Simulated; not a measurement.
Run this with the program, Python API and show what comes out.

`run_bde.py`
```python
"""X-H bond energies of CH8OSiSn without relaxation."""

import dft as az


def total_energy(molecule, charge=0, unpaired=0):
    calc = molecule.calculation().basis(gaussian="def2-TZVP").functional("pbe0", dispersion="d4")
    if charge:
        calc = calc.charge(charge)
    if unpaired:
        calc = calc.spin("collinear", total=unpaired)
    return calc.run(threads=1).report["free_energy_ev"]

GEOMETRY = """
O     0.19320    1.70040    0.52270
C    -0.44450    0.56340    0.03790
Si   -0.70000   -0.61670    1.44900
Sn    0.90410   -0.33810   -1.43450
H     0.14490    2.37080   -0.27100
H    -1.43660    0.79580   -0.40940
H     0.66840   -0.91860    2.06480
H    -1.24230   -1.84380    0.96490
H    -1.53680    0.01120    2.51680
H     1.05120    0.75340   -2.75050
H     0.07600   -1.83050   -1.97050
H     2.39940   -0.70270   -0.68610
"""

def without(molecule, index):
    rest = az.Crystal.molecule()
    for i, site in enumerate(molecule.cartesian_sites):
        if i != index:
            rest = rest.atom(site.symbol, site.position_ang)
    return rest

system = az.Crystal.molecule()
for line in GEOMETRY.strip().splitlines():
    symbol, *xyz = line.split()
    system = system.atom(symbol, [float(v) for v in xyz])

whole = total_energy(system, 0)
hydrogen = total_energy(az.Crystal.molecule().atom("H", (0, 0, 0)), 0, 1)
print(f"E(molecule) = {whole:.5f} eV, E(H) = {hydrogen:.5f} eV")
for index in [4, 5, 8]:
    radical = total_energy(without(system, index), 0, 1)
    print(f"H{index}: homolysis {96.485332 * (radical + hydrogen - whole):.1f} kJ/mol")
    anion = total_energy(without(system, index), -1)
    print(f"H{index}: loss of a proton {96.485332 * (anion - whole):.1f} kJ/mol")
```

```console
$ python run_bde.py
E(molecule) = -16916.75870 eV, E(H) = -13.63389 eV
H4: homolysis 370.0 kJ/mol
H4: loss of a proton 1523.7 kJ/mol
H5: homolysis 410.8 kJ/mol
H5: loss of a proton 1641.5 kJ/mol
H8: homolysis 377.9 kJ/mol
H8: loss of a proton 1610.9 kJ/mol
```

Total energies depend on the basis set; only differences at equal settings carry meaning. The geometry is a force-field or estimated start, not a minimum of this method, and the basis set is short of its limit. All parts are taken at fixed geometry, without zero-point energy. def2 sets replace the cores of elements past krypton by effective core potentials. The spin-orbit lowering of heavy atoms is left out. Anions want diffuse functions, which this basis lacks. Wall time of the script: 84 s on 1 thread of Arm Neoverse V2 (shared host), peak memory 0.67 GiB.
